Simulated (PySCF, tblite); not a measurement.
# C5H13GeNSe: geometry, infrared bands and NMR shifts

Wanted: the infrared bands and NMR shifts of C5H13GeNSe (`C[Se]/[C]([GeH3])=C/N(C)C`), by calculation.

Computed with tblite 0.8.0 and PySCF 2.14.0, with density-fitted response routines of our own, on a single molecule in the gas phase. Atoms are numbered from 0 throughout.

**1. The starting structure**

21 atoms, charge 0, multiplicity 1; geometry from: force field or distance geometry start.

Bonds of the start (Å): C0–Se1 1.96, Se1–C2 1.91, C2–Ge3 1.93, C2–C4 1.35, C4–N5 1.44, N5–C6 1.46, N5–C7 1.45, C0–H8 1.11, C0–H9 1.12, C0–H10 1.11, Ge3–H11 1.54, Ge3–H12 1.57, Ge3–H13 1.54, C4–H14 1.09, C6–H15 1.11, C6–H16 1.12, C6–H17 1.12, C7–H18 1.12, C7–H19 1.11, C7–H20 1.11.

**2. Optimising the geometry with GFN2-xTB**

What the job is given:

```
{"job": {"kind": "relax", "xc": "GFN2-xTB", "basis": "xTB"}, "charge": 0, "multiplicity": 1}
C      3.192700     0.524200     0.850200
Se     2.501200     1.449600    -0.735400
C      0.877500     0.440700    -0.661100
Ge     0.780700    -1.199500    -1.665300
C     -0.180500     0.944300     0.005000
N     -1.443300     0.263200     0.069500
C     -1.576900    -0.947100     0.872700
C     -2.624000     0.944200    -0.429100
H      4.199900     0.911100     1.094200
H      2.503500     0.707800     1.716400
H      3.245600    -0.564700     0.651100
H      2.106800    -1.414400    -2.425900
H      0.573600    -2.405500    -0.687900
H     -0.390900    -1.137300    -2.665900
H     -0.099300     1.936600     0.448700
H     -0.589400    -1.322500     1.224400
H     -2.189400    -0.729900     1.779800
H     -2.075800    -1.747200     0.276900
H     -3.543900     0.342300    -0.225800
H     -2.735700     1.931200     0.064000
H     -2.541200     1.089700    -1.526100
```

The run is started by

```sh
> OMP_NUM_THREADS=1 python probes_run.py task.json out
```

One launch serves the whole session: the jobs run in the order shown.

Log:

```text
step      E/eV     max force
  0    -688.04959    1.454
  1    -688.17757    0.601
  2    -688.25598    0.712
  3    -688.28360    0.451
  4    -688.30477    0.297
  5    -688.32008    0.303
  6    -688.33618    0.341
  7    -688.35089    0.339
  8    -688.36692    0.328
  9    -688.38346    0.342
 10    -688.40115    0.337
 11    -688.41826    0.314
 12    -688.43336    0.287
 13    -688.44640    0.320
 14    -688.45901    0.334
 15    -688.47012    0.274
 16    -688.47855    0.258
 17    -688.48554    0.215
 18    -688.49184    0.200
 19    -688.49737    0.198
 20    -688.50232    0.142
 21    -688.50685    0.151
 22    -688.51123    0.169
 23    -688.51535    0.192
 24    -688.51838    0.125
 25    -688.52038    0.088
 26    -688.52241    0.107
 27    -688.52522    0.150
 28    -688.52870    0.187
 29    -688.53226    0.148
 30    -688.53565    0.126
 31    -688.53900    0.142
 32    -688.54294    0.192
 33    -688.54667    0.164
 34    -688.54934    0.141
 35    -688.55148    0.140
 36    -688.55417    0.131
 37    -688.55762    0.186
 38    -688.56208    0.224
 39    -688.56656    0.195
 40    -688.57008    0.149
 41    -688.57199    0.147
 42    -688.57400    0.145
 43    -688.57608    0.136
 44    -688.57851    0.119
 45    -688.58063    0.110
 46    -688.58262    0.095
 47    -688.58439    0.090
 48    -688.58617    0.149
 49    -688.58786    0.158
 50    -688.58939    0.108
 51    -688.59059    0.083
 52    -688.59164    0.123
 53    -688.59286    0.131
 54    -688.59431    0.102
 55    -688.59595    0.071
 56    -688.59680    0.081
 57    -688.59776    0.079
 58    -688.59877    0.072
 59    -688.60011    0.086
 60    -688.60154    0.082
 61    -688.60291    0.077
 62    -688.60406    0.074
 63    -688.60506    0.071
 64    -688.60591    0.094
 65    -688.60666    0.071
 66    -688.60731    0.054
 67    -688.60792    0.050
 68    -688.60855    0.062
 69    -688.60937    0.071
 70    -688.61011    0.057
 71    -688.61071    0.048
 72    -688.61124    0.055
 73    -688.61194    0.072
 74    -688.61300    0.102
 75    -688.61446    0.103
 76    -688.61616    0.103
 77    -688.61814    0.121
 78    -688.62065    0.129
 79    -688.62366    0.154
 80    -688.62641    0.129
 81    -688.62862    0.079
 82    -688.63056    0.077
 83    -688.63177    0.170
 84    -688.63337    0.147
 85    -688.63511    0.089
 86    -688.63695    0.064
 87    -688.63822    0.073
 88    -688.63915    0.077
 89    -688.63986    0.071
 90    -688.64061    0.055
 91    -688.64148    0.086
 92    -688.64257    0.100
 93    -688.64357    0.078
 94    -688.64430    0.055
 95    -688.64485    0.069
 96    -688.64543    0.092
 97    -688.64608    0.097
 98    -688.64663    0.068
 99    -688.64699    0.032
100    -688.64720    0.028
101    -688.64739    0.037
102    -688.64761    0.048
103    -688.64784    0.044
104    -688.64805    0.029
105    -688.64823    0.034
106    -688.64845    0.042
107    -688.64882    0.066
108    -688.64952    0.096
109    -688.65063    0.112
110    -688.65198    0.097
111    -688.65327    0.074
112    -688.65436    0.065
113    -688.65534    0.087
114    -688.65627    0.077
115    -688.65678    0.045
116    -688.65722    0.040
117    -688.65751    0.036
118    -688.65788    0.049
119    -688.65822    0.042
120    -688.65858    0.044
121    -688.65882    0.038
122    -688.65905    0.043
123    -688.65929    0.039
124    -688.65952    0.031
125    -688.65968    0.032
126    -688.65991    0.042
127    -688.66024    0.055
128    -688.66068    0.051
129    -688.66114    0.046
130    -688.66157    0.065
131    -688.66199    0.054
132    -688.66253    0.052
133    -688.66334    0.056
134    -688.66412    0.058
135    -688.66487    0.061
136    -688.66544    0.070
137    -688.66618    0.070
138    -688.66699    0.071
139    -688.66777    0.063
140    -688.66840    0.056
141    -688.66931    0.065
142    -688.67037    0.057
143    -688.67024    0.177
144    -688.67156    0.059
145    -688.67225    0.050
146    -688.67513    0.080
147    -688.67620    0.095
148    -688.67835    0.108
149    -688.68060    0.112
150    -688.67982    0.268
151    -688.68476    0.100
152    -688.68702    0.136
153    -688.68655    0.282
154    -688.69255    0.073
155    -688.69414    0.137
156    -688.69589    0.116
157    -688.69722    0.091
158    -688.69918    0.148
159    -688.70021    0.088
160    -688.70136    0.064
161    -688.70314    0.088
162    -688.70485    0.097
163    -688.70635    0.101
164    -688.70801    0.093
165    -688.70983    0.114
166    -688.71096    0.126
167    -688.71194    0.082
168    -688.71358    0.070
169    -688.71483    0.112
170    -688.71642    0.107
171    -688.71844    0.074
172    -688.72014    0.065
173    -688.72114    0.072
174    -688.72170    0.050
175    -688.72218    0.040
176    -688.72275    0.045
177    -688.72316    0.044
178    -688.72351    0.036
179    -688.72380    0.034
180    -688.72415    0.053
181    -688.72460    0.073
182    -688.72501    0.065
183    -688.72531    0.044
184    -688.72553    0.044
185    -688.72580    0.038
186    -688.72618    0.049
187    -688.72667    0.053
188    -688.72722    0.046
189    -688.72780    0.061
190    -688.72831    0.068
191    -688.72912    0.062
192    -688.73026    0.059
193    -688.73194    0.084
194    -688.73336    0.125
195    -688.73456    0.146
196    -688.73572    0.123
197    -688.73743    0.089
198    -688.73813    0.059
199    -688.73911    0.078
200    -688.73973    0.055
201    -688.74025    0.065
202    -688.74052    0.039
203    -688.74075    0.040
204    -688.74099    0.040
205    -688.74119    0.037
206    -688.74145    0.036
207    -688.74175    0.042
208    -688.74207    0.045
209    -688.74235    0.032
210    -688.74256    0.022
211    -688.74271    0.025
212    -688.74282    0.027
213    -688.74291    0.030
214    -688.74300    0.024
215    -688.74310    0.019
216    -688.74318    0.020
217    -688.74326    0.024
218    -688.74335    0.029
219    -688.74345    0.033
220    -688.74357    0.027
221    -688.74368    0.027
222    -688.74377    0.026
223    -688.74385    0.021
224    -688.74393    0.018
225    -688.74400    0.016
226    -688.74407    0.021
227    -688.74414    0.032
228    -688.74424    0.039
229    -688.74439    0.042
230    -688.74461    0.036
231    -688.74487    0.044
232    -688.74512    0.038
233    -688.74534    0.030
234    -688.74555    0.026
235    -688.74567    0.044
236    -688.74583    0.023
237    -688.74591    0.016
238    -688.74597    0.012
239    -688.74600    0.010
```

Relaxation path: (not every step is listed)

```csv
step,energy from step 0 (eV),largest force (eV/Å)
0,0.0000,1.4539
1,-0.1280,0.6006
2,-0.2064,0.7122
3,-0.2340,0.4513
4,-0.2552,0.2973
5,-0.2705,0.3029
6,-0.2866,0.3414
7,-0.3013,0.3387
8,-0.3173,0.3284
30,-0.4861,0.1262
52,-0.5421,0.1228
74,-0.5634,0.1018
96,-0.5958,0.0920
118,-0.6083,0.0491
140,-0.6188,0.0564
162,-0.6553,0.0972
184,-0.6759,0.0444
206,-0.6919,0.0357
228,-0.6947,0.0392
234,-0.6960,0.0258
235,-0.6961,0.0436
236,-0.6962,0.0229
237,-0.6963,0.0157
238,-0.6964,0.0121
239,-0.6964,0.0102
```

Close pairs (by a distance rule), those that changed most:

```
   bond  before (Å)  after (Å)  change (Å)
  C4–N5       1.436      1.357      -0.079
Ge3–H12       1.566      1.507      -0.059
Ge3–H11       1.544      1.493      -0.050
Ge3–H13       1.542      1.499      -0.043
  C0–H9       1.122      1.088      -0.034
 C6–H16       1.116      1.090      -0.025
 Se1–C2       1.913      1.936      +0.023
 C6–H15       1.113      1.091      -0.023
```

The final coordinates are the input of the step that follows.

**3. Infrared spectrum with GFN2-xTB**

What the job is given:

```
{"job": {"kind": "ir", "xc": "GFN2-xTB", "basis": "xTB"}, "charge": 0, "multiplicity": 1}
C      3.386159     0.761764     0.453105
Se     2.238514     1.320795    -1.030440
C      0.723446     0.183649    -0.629361
Ge     1.116039    -1.701536    -0.920463
C     -0.379444     0.855184    -0.244852
N     -1.589702     0.405748     0.172878
C     -1.942453    -0.986831     0.114297
C     -2.704030     1.319699     0.205891
H      4.313224     1.324206     0.380021
H      2.882831     0.981920     1.391713
H      3.583572    -0.305391     0.366547
H      2.401210    -1.794892    -1.675547
H      1.307719    -2.462710     0.365867
H      0.075698    -2.444600    -1.703784
H     -0.308641     1.938857    -0.212725
H     -1.111569    -1.594369     0.474584
H     -2.801738    -1.161824     0.762373
H     -2.200993    -1.304555    -0.903235
H     -3.289650     1.279295    -0.721120
H     -3.361128     1.063997     1.039753
H     -2.347984     2.338538     0.345123
```

Log:

```text
mode    cm-1     km/mol
  1      45.9      3.85
  2      53.8      0.24
  3      95.8      3.41
  4     119.1      1.92
  5     123.1      0.40
  6     141.3      0.49
  7     149.7      1.98
  8     161.3      0.71
  9     177.4      2.40
 10     201.5      2.69
 11     269.3      1.60
 12     276.9      5.21
 13     300.7      2.42
 14     348.4      6.87
 15     450.4      1.25
 16     520.3    114.70
 17     539.6     62.40
 18     559.2     31.89
 19     601.5     37.15
 20     746.5     50.12
 21     799.2    465.51
 22     855.7     36.47
 23     861.2     90.63
 24     867.0     33.42
 25     874.0     51.55
 26     880.6     42.11
 27     897.3      9.08
 28    1051.4      4.09
 29    1086.1      3.12
 30    1093.8     91.18
 31    1116.2      6.93
 32    1240.3      6.92
 33    1275.7     10.69
 34    1352.1      9.30
 35    1371.1     43.33
 36    1406.1      0.96
 37    1426.5      3.89
 38    1429.8      5.88
 39    1434.3      3.49
 40    1463.8      4.23
 41    1471.6      8.80
 42    1477.3     10.91
 43    1494.2      5.44
 44    1624.4    577.72
 45    1920.9    285.21
 46    2006.4    446.23
 47    2068.0    386.93
 48    2902.7     19.55
 49    2906.8     83.92
 50    2981.3     37.64
 51    2983.6     13.41
 52    2992.6     21.08
 53    3000.0     32.61
 54    3001.8     39.58
 55    3002.8     11.96
 56    3025.5     13.31
 57    3032.8     23.86
```

The strongest bands and the atoms that carry them (share of the mass-weighted mode):

```
cm⁻¹  km/mol                                  atoms
 520   114.7  H12 37 %, H13 29 %, C2 15 %, H11 12 %
 799   465.5           H12 32 %, H11 27 %, H13 27 %
 861    90.6           H12 43 %, H13 27 %, H11 18 %
1094    91.2   H20 23 %, H15 15 %, C7 12 %, C4 11 %
1624   577.7              C4 58 %, C2 28 %, N5 10 %
1921   285.2                     H12 73 %, H13 19 %
2006   446.2                     H13 69 %, H12 24 %
2068   386.9                     H11 86 %, H13 11 %
```

**4. Shielding tensors: PBE0/pcSseg-1**

Same as in step 3 but for these lines:

```diff
@@ -1,2 +1,2 @@
-{"job": {"kind": "ir", "xc": "GFN2-xTB", "basis": "xTB"}, "charge": 0, "multiplicity": 1}
+{"job": {"kind": "nmr", "xc": "PBE0", "basis": "pcSseg-1"}, "charge": 0, "multiplicity": 1}
 C      3.386159     0.761764     0.453105
```

Method: GIAO PBE0/pcSseg-1 NMR shielding, non-relativistic, gas phase.

Log:

```text
coarse grid: 77904 points
cycle   1  E = -4730.1810562846  dE = -8.599e-01  |g| = 1.102e+00  |ddm| = 4.361e+00
cycle   2  E = -4730.1562770629  dE =  2.478e-02  |g| = 9.801e-01  |ddm| = 1.084e+00
cycle   3  E = -4730.2447075256  dE = -8.843e-02  |g| = 2.453e-01  |ddm| = 7.678e-01
cycle   4  E = -4730.2546414061  dE = -9.934e-03  |g| = 1.189e-01  |ddm| = 3.031e-01
cycle   5  E = -4730.2578651854  dE = -3.224e-03  |g| = 1.676e-02  |ddm| = 1.219e-01
cycle   6  E = -4730.2579196764  dE = -5.449e-05  |g| = 4.993e-03  |ddm| = 2.200e-02
cycle   7  E = -4730.2579256862  dE = -6.010e-06  |g| = 1.381e-03  |ddm| = 6.579e-03
final grid: 162984 points
cycle   8  E = -4730.2578582427  dE =  1.277e-07  |g| = 1.720e-03  |ddm| = 4.192e-03
cycle   9  E = -4730.2578575121  dE =  7.306e-07  |g| = 2.450e-03  |ddm| = 4.110e-03
cycle  10  E = -4730.2578587901  dE = -1.278e-06  |g| = 1.984e-04  |ddm| = 2.618e-03
cycle  11  E = -4730.2578587974  dE = -7.306e-09  |g| = 4.457e-05  |ddm| = 2.067e-04
cycle  12  E = -4730.2578587979  dE = -4.593e-10  |g| = 1.301e-05  |ddm| = 5.100e-05
converged SCF energy = -4730.2578587979

GIAO shielding tensors (ppm)
atom      isotropic    diamagn.    paramagn.     s11        s22        s33       span
  0 C      166.443     248.788     -82.345    142.896    170.238    186.195     43.299
  1 Se    1398.485    2998.498   -1600.013    904.503   1282.255   2008.697   1104.194
  2 C       99.726     261.377    -161.650     39.615    101.839    157.725    118.110
  3 Ge    1543.524    2755.616   -1212.092   1380.425   1559.189   1690.957    310.532
  4 C       25.906     253.021    -227.115    -74.565     59.258     93.026    167.591
  5 N      174.940     330.838    -155.898    103.605    185.061    236.154    132.549
  6 C      148.338     248.795    -100.457    129.742    138.145    177.128     47.386
  7 C      140.738     243.444    -102.706    108.808    126.730    186.675     77.867
  8 H       30.118      28.449       1.668     24.480     26.150     39.723     15.242
  9 H       29.616      30.846      -1.230     24.353     27.584     36.910     12.558
 10 H       29.375      30.420      -1.045     23.338     29.298     35.487     12.149
 11 H       27.577      29.984      -2.407     19.740     24.802     38.189     18.449
 12 H       27.004      29.900      -2.896     21.222     21.929     37.861     16.639
 13 H       27.061      29.775      -2.714     19.211     23.752     38.219     19.008
 14 H       24.271      34.236      -9.965     18.587     22.594     31.632     13.045
 15 H       28.179      32.915      -4.736     22.166     29.411     32.958     10.792
 16 H       29.310      30.719      -1.409     24.762     27.930     35.239     10.477
 17 H       28.930      31.108      -2.177     24.697     27.626     34.468      9.770
 18 H       28.812      27.936       0.875     24.675     26.251     35.510     10.835
 19 H       29.004      28.582       0.422     24.679     26.555     35.778     11.099
 20 H       28.786      29.363      -0.576     24.640     27.560     34.159      9.519
```

It took 69 s on 1 thread of Arm Neoverse V2, shared host; peak memory 1.1 GiB.

Shifts follow as δ = σ(reference) − σ, with reference shieldings (ppm) from runs at the same level and on the same kind of geometry: 1H TMS 31.72, 13C TMS 186.9, 15N NH3 267.7, 77Se Me2Se 1758, 73Ge GeMe4 1331. The references are single molecules in the gas phase, so shifts against H2O, NH3, PH3, H3PO4 or CFCl3 are not on the usual liquid scales and can be off by tens of ppm. Atoms listed in one row are averaged.

```csv
atoms,environment,σ (ppm),δ (ppm)
C4,alkene carbon bearing nitrogen,25.9,161.0
C2,β carbon of an enol-ether or enamine type C=C,99.7,87.2
"C6, C7",methyl carbon bonded to N,144.5,42.4
C0,methyl carbon bonded to Se,166.4,20.5
H14,hydrogen on an alkene carbon bearing nitrogen,24.27,7.45
"H11, H12, H13",hydrogen on a germanium bonded to C,27.21,4.50
"H15, H16, H17, H18, H19, H20",hydrogen on a methyl carbon bonded to N,28.84,2.88
"H8, H9, H10",hydrogen on a methyl carbon bonded to Se,29.70,2.01
Se1,selenium bonded to 2 C,1398,360
Ge3,"germanium bonded to C, 3 H",1544,-213
N5,enamine nitrogen,174.9,92.8
```

The run also stored atomic charges by several schemes (e):

| atoms | Mulliken | IAO | Hirshfeld | ESP fit |
| --- | --- | --- | --- | --- |
| C0 | -0.33 | -0.54 | -0.14 | -0.57 |
| Se1 | -0.08 | 0.15 | 0.02 | -0.11 |
| C2 | -0.71 | -0.50 | -0.18 | -0.27 |
| Ge3 | 0.34 | 0.45 | 0.26 | 0.28 |
| C4 | 0.32 | -0.02 | -0.01 | 0.18 |
| N5 | -0.66 | -0.15 | -0.04 | -0.07 |
| C6, C7 | -0.07 | -0.30 | -0.06 | -0.36 |

Mayer bond orders: C0–Se1 1.00, Se1–C2 1.06, C2–Ge3 0.79, C2–C4 1.66, C4–N5 1.12, N5–C6 0.95, N5–C7 0.96.

**5. Summary of results**

| quantity | value |
| --- | --- |
| strongest single infrared mode (GFN2-xTB) | 1624 cm⁻¹, 578 km/mol |
| zero-point energy (GFN2-xTB) | 100.9 kcal/mol |
| 13C shifts against TMS (PBE0/pcSseg-1, means over atoms taken as alike) | 161.0, 87.2, 42.4, 20.5 ppm |
| 1H shifts against TMS (PBE0/pcSseg-1, means over atoms taken as alike) | 7.45, 4.50, 2.88, 2.01 ppm |
| 77Se shifts against Me2Se (PBE0/pcSseg-1) | 360 ppm |
| 73Ge shifts against GeMe4 (PBE0/pcSseg-1) | -213 ppm |
| 15N shifts against NH3 (PBE0/pcSseg-1) | 92.8 ppm |

What this shows: Over 239 steps the energy fell by 0.696 eV; of the close pairs, C4–N5 changed most, 1.436 to 1.357 Å. No mode is imaginary among the 57: a minimum at this level. The strongest single mode, at 1624 cm⁻¹, moves mainly C4. Unscaled tight-binding wavenumbers are off by several per cent, some by more. Its intensities can rank the bands wrongly. The most deshielded carbon is C4 (alkene carbon bearing nitrogen), at 161.0 ppm: an sp2 carbon further deshielded by the attached heteroatom. H14 (hydrogen on an alkene carbon bearing nitrogen) lies farthest downfield among hydrogen, at 7.45 ppm; attached to an sp2 carbon and in the plane of the double bond. At PBE0/pcSseg-1: The widest tensor belongs to Se1: span 1104 ppm, with a paramagnetic part of -1600 ppm. Spin-orbit coupling is left out, which matters for shieldings and couplings at and beside the heavy atoms.
